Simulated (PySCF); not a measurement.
# C₆H₈FN: runs on many settings, part 2 of 2

PySCF 2.14.0. Atoms count from 0. Earlier steps stand in the parts before.

## 5. J couplings: B97-2/pcseg-1

What the job is given:

```
{"job": {"kind": "j", "xc": "B97-2", "basis": "pcseg-1", "grid": 4}, "charge": 0, "multiplicity": 1}
N      2.706663    -0.459159    -2.087426
C      1.907772    -0.472122    -1.270953
C      0.890534    -0.508194    -0.251032
C     -0.519108    -0.763248    -0.803583
C     -1.407380    -0.378042     0.376989
C     -0.723583     0.853697     0.988657
C      0.735191     0.825924     0.507325
F      0.956112     1.885065    -0.347513
H      1.155239    -1.288796     0.471754
H     -0.658854    -1.793521    -1.125992
H     -0.699450    -0.100836    -1.651688
H     -1.430303    -1.193701     1.101685
H     -2.429743    -0.167161     0.070087
H     -0.781839     0.853443     2.075475
H     -1.179293     1.774053     0.624027
H      1.470442     0.941543     1.310776
```

With the program's defaults for keys left out, this is: B97-2/pcseg-1 indirect spin-spin coupling, non-relativistic, gas phase.

Standard output:

```text
coarse grid: 13624 points
cycle   1  E = -387.6956768720  dE =  1.060e+00  |g| = 6.033e-01  |ddm| = 4.072e+00
cycle   2  E = -387.5054996875  dE =  1.902e-01  |g| = 1.140e+00  |ddm| = 1.604e+00
cycle   3  E = -387.7663894391  dE = -2.609e-01  |g| = 1.952e-01  |ddm| = 1.102e+00
cycle   4  E = -387.7742405274  dE = -7.851e-03  |g| = 5.983e-02  |ddm| = 1.940e-01
cycle   5  E = -387.7749211494  dE = -6.806e-04  |g| = 1.520e-02  |ddm| = 6.008e-02
cycle   6  E = -387.7749678805  dE = -4.673e-05  |g| = 4.188e-03  |ddm| = 1.609e-02
cycle   7  E = -387.7749716372  dE = -3.757e-06  |g| = 7.859e-04  |ddm| = 4.587e-03
final grid: 354024 points
cycle   8  E = -387.8167186398  dE = -4.714e-05  |g| = 6.455e-03  |ddm| = 3.482e-02
cycle   9  E = -387.8167112786  dE =  7.361e-06  |g| = 9.277e-03  |ddm| = 1.301e-02
cycle  10  E = -387.8167253787  dE = -1.410e-05  |g| = 1.238e-03  |ddm| = 7.907e-03
cycle  11  E = -387.8167256818  dE = -3.030e-07  |g| = 4.258e-04  |ddm| = 1.230e-03
cycle  12  E = -387.8167257154  dE = -3.360e-08  |g| = 1.377e-04  |ddm| = 4.492e-04
cycle  13  E = -387.8167257199  dE = -4.534e-09  |g| = 2.540e-05  |ddm| = 1.605e-04
cycle  14  E = -387.8167257201  dE = -1.517e-10  |g| = 4.556e-06  |ddm| = 2.922e-05
converged SCF energy = -387.8167257201

Indirect spin-spin couplings (Hz)
  i      j    bonds     total        FC       PSO       DSO        SD
  0 N    1 C    1    -29.918   -25.204     0.731    -0.018    -5.426
  0 N    2 C    2      2.926     2.599     0.365     0.056    -0.094
  0 N    3 C    3     -1.141    -1.185     0.024     0.024    -0.004
  0 N    6 C    3     -1.051    -1.026    -0.017     0.025    -0.032
  0 N    7 F    4     -0.461    -0.701     0.122     0.034     0.083
  0 N    8 H    3     -2.150    -2.076    -0.275     0.183     0.018
  1 C    2 C    1     78.515    80.023    -1.836     0.329         -
  1 C    3 C    2     -1.477    -1.470    -0.075     0.067         -
  1 C    4 C    3      6.256     6.247     0.052    -0.042         -
  1 C    5 C    3      3.044     3.036     0.051    -0.043         -
  1 C    6 C    2     -3.442    -3.473    -0.053     0.084         -
  1 C    7 F    3      4.040     4.428    -0.592     0.276    -0.072
  1 C    8 H    2     -8.567    -8.498    -0.187     0.117         -
  1 C    9 H    3      0.434     0.384    -0.033     0.084         -
  1 C   10 H    3      3.362     3.215    -0.140     0.286         -
  1 C   11 H    4     -0.391    -0.355     0.158    -0.194         -
  1 C   12 H    4      0.888     0.951     0.196    -0.259         -
  1 C   13 H    4     -0.407    -0.335     0.201    -0.273         -
  1 C   14 H    4      0.818     0.881     0.157    -0.221         -
  1 C   15 H    3      0.280     0.226     0.022     0.032         -
  2 C    3 C    1     40.802    40.866    -0.347     0.284         -
  2 C    4 C    2      3.039     3.112    -0.145     0.072         -
  2 C    5 C    2      5.812     5.894    -0.144     0.062         -
  2 C    6 C    1     45.324    45.772    -0.784     0.335         -
  2 C    7 F    2     21.409    20.742    -0.768     0.120     1.316
  2 C    8 H    1    136.782   135.151     0.393     1.237         -
  2 C    9 H    2     -0.753    -0.813     0.064    -0.004         -
  2 C   10 H    2     -2.204    -2.233    -0.053     0.082         -
  2 C   11 H    3      0.802     0.732    -0.015     0.085         -
  2 C   12 H    3      7.953     8.051     0.279    -0.377         -
  2 C   13 H    3      2.359     2.411     0.144    -0.196         -
  2 C   14 H    3      1.151     1.239     0.187    -0.274         -
  2 C   15 H    2      2.323     2.340    -0.064     0.047         -
  3 C    4 C    1     41.151    41.311    -0.395     0.235         -
  3 C    5 C    2      1.071     1.209    -0.184     0.046         -
  3 C    6 C    2      1.279     1.355    -0.155     0.079         -
  3 C    7 F    3     -0.954    -0.790    -0.014    -0.007    -0.142
  3 C    8 H    2     -3.455    -3.501     0.048    -0.002         -
  3 C    9 H    1    138.277   136.925     0.417     0.934         -
  3 C   10 H    1    137.312   135.940     0.358     1.013         -
  3 C   11 H    2     -1.727    -1.701     0.037    -0.063         -
  3 C   12 H    2     -0.323    -0.346     0.131    -0.108         -
  3 C   13 H    3      5.073     5.179     0.282    -0.388         -
  3 C   14 H    3      0.202     0.244     0.078    -0.120         -
  3 C   15 H    3      4.400     4.516     0.295    -0.411         -
  4 C    5 C    1     41.353    41.210    -0.093     0.236         -
  4 C    6 C    2      2.037     2.154    -0.179     0.062         -
  4 C    7 F    3      0.551     1.084    -0.197    -0.165    -0.170
  4 C    8 H    3      1.251     1.202    -0.022     0.071         -
  4 C    9 H    2     -0.509    -0.517     0.143    -0.134         -
  4 C   10 H    2     -1.935    -1.939     0.060    -0.056         -
  4 C   11 H    1    135.724   134.199     0.604     0.921         -
  4 C   12 H    1    136.410   134.987     0.541     0.882         -
  4 C   13 H    2     -0.744    -0.787     0.155    -0.111         -
  4 C   14 H    2     -1.840    -1.869     0.094    -0.065         -
  4 C   15 H    3      3.673     3.773     0.220    -0.319         -
  5 C    6 C    1     47.971    48.571    -0.895     0.296         -
  5 C    7 F    2     25.687    24.298     0.207     0.054     1.128
  5 C    8 H    3     -0.172    -0.193     0.061    -0.040         -
  5 C    9 H    3      6.886     7.015     0.292    -0.420         -
  5 C   10 H    3      0.366     0.376    -0.022     0.011         -
  5 C   11 H    2     -1.810    -1.824     0.076    -0.062         -
  5 C   12 H    2     -0.517    -0.559     0.146    -0.103         -
  5 C   13 H    1    135.110   133.611     0.564     0.935         -
  5 C   14 H    1    138.224   136.804     0.418     1.002         -
  5 C   15 H    2      2.862     2.966    -0.036    -0.069         -
  6 C    7 F    1   -185.828  -224.460    20.024     1.037    17.570
  6 C    8 H    2      0.088    -0.033    -0.056     0.177         -
  6 C    9 H    3      6.495     6.638     0.221    -0.365         -
  6 C   10 H    3      0.758     0.802    -0.152     0.108         -
  6 C   11 H    3      0.045     0.050     0.065    -0.071         -
  6 C   12 H    3      5.688     5.826     0.178    -0.316         -
  6 C   13 H    2      3.006     3.100    -0.153     0.059         -
  6 C   14 H    2     -4.425    -4.537     0.018     0.093         -
  6 C   15 H    1    157.571   156.876    -0.595     1.290         -
  7 F    8 H    3     19.220    20.962     0.218    -1.725    -0.235
  7 F   10 H    4      1.003     0.791    -0.384     0.795    -0.198
  7 F   11 H    4      1.194     1.661     1.063    -1.465    -0.065
  7 F   12 H    4     -0.460    -0.223     0.829    -0.872    -0.193
  7 F   13 H    3     17.059    17.628     1.143    -1.382    -0.330
  7 F   14 H    3     27.631    27.735    -0.120     0.929    -0.913
  7 F   15 H    2     45.349    42.318     7.008    -0.576    -3.401
  8 H    9 H    3      4.043     3.909     0.003     0.131         -
  8 H   10 H    3      9.178    10.022     1.706    -2.551         -
  8 H   11 H    4      0.417    -0.013    -0.797     1.227         -
  8 H   12 H    4     -0.641    -0.095     1.160    -1.706         -
  8 H   14 H    4     -0.527     0.081     1.288    -1.897         -
  8 H   15 H    3      3.288     2.936    -0.289     0.641         -
  9 H   10 H    2     -9.571    -9.224     1.647    -1.993         -
  9 H   11 H    3      3.970     3.888    -0.001     0.083         -
  9 H   12 H    3      0.119     0.437     0.663    -0.982         -
  9 H   13 H    4      0.341     0.866     1.177    -1.702         -
  9 H   14 H    4     -0.997    -0.427     1.206    -1.776         -
 10 H   11 H    3      9.512    10.410     1.691    -2.589         -
 10 H   12 H    3      4.297     4.200    -0.039     0.135         -
 10 H   13 H    4     -0.899    -0.284     1.253    -1.868         -
 10 H   15 H    4     -1.060    -0.396     1.268    -1.931         -
 11 H   12 H    2     -9.849    -9.432     1.767    -2.184         -
 11 H   13 H    3      6.804     6.593    -0.228     0.440         -
 11 H   14 H    3      6.926     7.740     1.547    -2.361         -
 11 H   15 H    4     -0.347    -0.105     0.515    -0.756         -
 12 H   13 H    3      0.446     0.927     0.944    -1.425         -
 12 H   14 H    3      6.307     6.089    -0.228     0.446         -
 12 H   15 H    4     -0.858    -0.241     1.296    -1.914         -
 13 H   14 H    2    -11.409   -11.070     1.662    -2.001         -
 13 H   15 H    3      4.220     3.945    -0.342     0.617         -
 14 H   15 H    3      0.605     1.181     1.131    -1.707         -
```

Wall time 26 s (1 thread of AMD EPYC 9R14, shared host); peak memory 0.81 GiB.

The basis is not made for couplings: without tight functions at the nuclei these values are rough.

In short: J(C6,F7) -185.8 Hz, J(C6,H15) 157.6 Hz, J(C3,H9) 138.3 Hz.

## 6. Ultraviolet spectrum: PBE0/def2-SVPD

What the job is given:

```
{"job": {"kind": "uv", "xc": "PBE0", "basis": "def2-SVPD", "nstates": 25, "ntriplets": 2, "tda": true, "scf": {"max_cycle": 76}}, "charge": 0, "multiplicity": 1}
N      2.435997    -0.413243    -1.878683
C      1.716995    -0.424910    -1.143858
C      0.801481    -0.457375    -0.225929
C     -0.467197    -0.686923    -0.723225
C     -1.266642    -0.340238     0.339290
C     -0.651225     0.768327     0.889791
C      0.661672     0.743332     0.456592
F      0.860501     1.696558    -0.312762
H      1.039715    -1.159916     0.424579
H     -0.592969    -1.614169    -1.013393
H     -0.629505    -0.090752    -1.486519
H     -1.287273    -1.074331     0.991516
H     -2.186769    -0.150445     0.063078
H     -0.703655     0.768099     1.867928
H     -1.061364     1.596648     0.561624
H      1.323398     0.847389     1.179698
```

Method: TDA PBE0/def2-SVPD, vertical, gas phase, core orbitals frozen in the response.

Standard output:

```text
final grid: 132824 points
cycle   1  E = -386.9604844568  dE =  3.444e+00  |g| = 6.628e-01  |ddm| = 1.672e+01
cycle   2  E = -386.9222662852  dE =  3.822e-02  |g| = 8.129e-01  |ddm| = 6.621e+00
cycle   3  E = -387.0530068409  dE = -1.307e-01  |g| = 1.633e-01  |ddm| = 2.349e+00
cycle   4  E = -387.0580730227  dE = -5.066e-03  |g| = 5.368e-02  |ddm| = 4.656e-01
cycle   5  E = -387.0586556952  dE = -5.827e-04  |g| = 9.525e-03  |ddm| = 1.913e-01
cycle   6  E = -387.0586737338  dE = -1.804e-05  |g| = 2.645e-03  |ddm| = 5.173e-02
cycle   7  E = -387.0586751016  dE = -1.368e-06  |g| = 5.916e-04  |ddm| = 1.399e-02
cycle   8  E = -387.0586751592  dE = -5.756e-08  |g| = 1.462e-04  |ddm| = 2.229e-03
cycle   9  E = -387.0586751632  dE = -4.094e-09  |g| = 3.583e-05  |ddm| = 5.690e-04
cycle  10  E = -387.0586751635  dE = -2.485e-10  |g| = 7.158e-06  |ddm| = 1.699e-04
converged SCF energy = -387.0586751635

Static polarisability (au): isotropic 56.811, principal 48.619 53.354 68.461

Singlet excitations
state   eV       nm        f      main configurations
  1   8.6340    143.6   0.01017   H->L 0.95
  2   8.7446    141.8   0.01987   H-1->L 0.95
  3   9.1090    136.1   0.01360   H-3->L 0.41, H-2->L 0.28, H-4->L 0.26
  4   9.1818    135.0   0.00097   H-4->L 0.57, H-2->L 0.30
  5   9.3536    132.6   0.01168   H-3->L 0.49, H-2->L 0.36
  6   9.3680    132.3   0.00662   H->L+1 0.80
  7   9.4745    130.9   0.00264   H-1->L+1 0.82
  8   9.5532    129.8   0.00281   H->L+2 0.29, H->L+4 0.26, H->L+3 0.15
  9   9.7316    127.4   0.02684   H->L+2 0.41, H->L+3 0.40
 10   9.7596    127.0   0.00379   H->L+3 0.19, H-1->L+2 0.18
 11   9.7777    126.8   0.03740   H-1->L+2 0.30, H-1->L+3 0.22
 12   9.7980    126.5   0.00864   H-4->L+1 0.24, H-3->L+1 0.23, H-2->L+1 0.14
 13   9.8670    125.7   0.00409   H-5->L 0.41, H-4->L+1 0.17
 14   9.8754    125.5   0.01807   H-5->L 0.38, H-4->L+1 0.14, H-1->L+2 0.13
 15   9.9106    125.1   0.01433   H-1->L+3 0.52, H-1->L+2 0.24, H-5->L 0.12
 16  10.0138    123.8   0.00265   H-2->L+1 0.30
 17  10.0287    123.6   0.01409   H-2->L+1 0.19, H->L+4 0.16, H-1->L+5 0.08
 18  10.1062    122.7   0.00604   H-3->L+1 0.49, H-4->L+1 0.16
 19  10.1988    121.6   0.00322   H-2->L+3 0.30, H-6->L 0.30
 20  10.2274    121.2   0.02766   H-4->L+2 0.58, H-3->L+2 0.12
 21  10.2441    121.0   0.01792   H-6->L 0.29, H-2->L+3 0.16, H-3->L+3 0.15
 22  10.2915    120.5   0.02633   H-3->L+3 0.20, H-2->L+2 0.16, H-2->L+3 0.13
 23  10.3038    120.3   0.01276   H-1->L+4 0.47, H-3->L+3 0.15, H-6->L 0.10
 24  10.3836    119.4   0.00586   H-4->L+3 0.27, H-3->L+3 0.16, H-2->L+2 0.16
 25  10.3977    119.2   0.01320   H-3->L+2 0.34, H-4->L+3 0.24, H-2->L+2 0.16

Triplet excitations (Tamm-Dancoff, eV): 8.3456 8.5002
```

Wall time 28 s (1 thread of AMD EPYC 9R14, shared host); peak memory 0.89 GiB.

All coordinates were scaled by 0.9, so these values belong to a distorted geometry and are kept out of the summary. Its HOMO lies at -9.37 eV, against -7.39 eV in step 2 (KT2/6-31G*), a different level, so the two don't compare directly.

## 7. Comparing the runs: NMR shifts

Isotropic shieldings (ppm) of some atoms, chosen among heavy atoms and hydrogens apart, with basis size and wall time:

```
                          run    C1     C5     C4    H13    H14    N0     F7  functions  time
KT2/6-31G* in tetrahydrofuran  94.4  160.5  168.1  29.89  30.26  37.5  362.3        128  13 s
             PBE0/aug-cc-pVDZ  82.4  162.8  170.2  29.41  29.74  -0.5  371.1        256  32 s
```

## 8. Side by side: spin-spin couplings

Couplings (Hz), with basis size and wall time:

```
          run   C6–F7  C6–H15  C5–H14  C3–H10  C3–H9  C4–H11  C2–H8  functions  time
 PW91/cc-pVDZ  -241.4   157.5   144.2   142.6  141.2   143.4  142.0        152  30 s
B97-2/pcseg-1  -185.8   157.6   138.2   137.3  138.3   135.7  136.8        152  26 s
```

## 9. What came out

The summary covers parts 1 to 2.

```
                                        quantity                                                                                      value
shieldings of C, H (KT2/6-31G*, tetrahydrofuran)  C1 94.4, C6 102.3, C2 159.3, C5 160.5, C3 162.2, C4 168.1, H15 26.7, H8 29.6 ppm and more
    largest coupling of the table (PW91/cc-pVDZ)                                                                   ¹J(C,F) C6–F7, -241.4 Hz
                    range of the shielding of N0                                                                           -0.5 to 37.5 ppm
         range of J(C6,F7), mean over like pairs                                                                        -241.4 to -185.8 Hz
                   property runs in this session                                            5, of which 0 failed and 1 gave unsound results
```

What this shows: Single values in the summary come from the first sound run of each kind (KT2/6-31G*; PW91/cc-pVDZ), which need not be the best level. At KT2/6-31G*: The widest tensor belongs to N0: span 406 ppm, with a paramagnetic part of -310 ppm. In the run at PW91/cc-pVDZ, the largest coupling of the table is C6–F7, -241.4 Hz, of which the Fermi-contact term gives -277.5 Hz. Couplings across rotatable bonds belong to this one conformer; where others are populated, the observed values are averages. Across the 2 runs the shielding of N0 moves most, between -0.5 (PBE0/aug-cc-pVDZ) and 37.5 ppm (KT2/6-31G* in tetrahydrofuran). The coupling C6–F7, as a mean over pairs of its kind, runs from -241.4 Hz (PW91/cc-pVDZ) to -185.8 Hz (B97-2/pcseg-1). Couplings from bases without tight functions are rough.
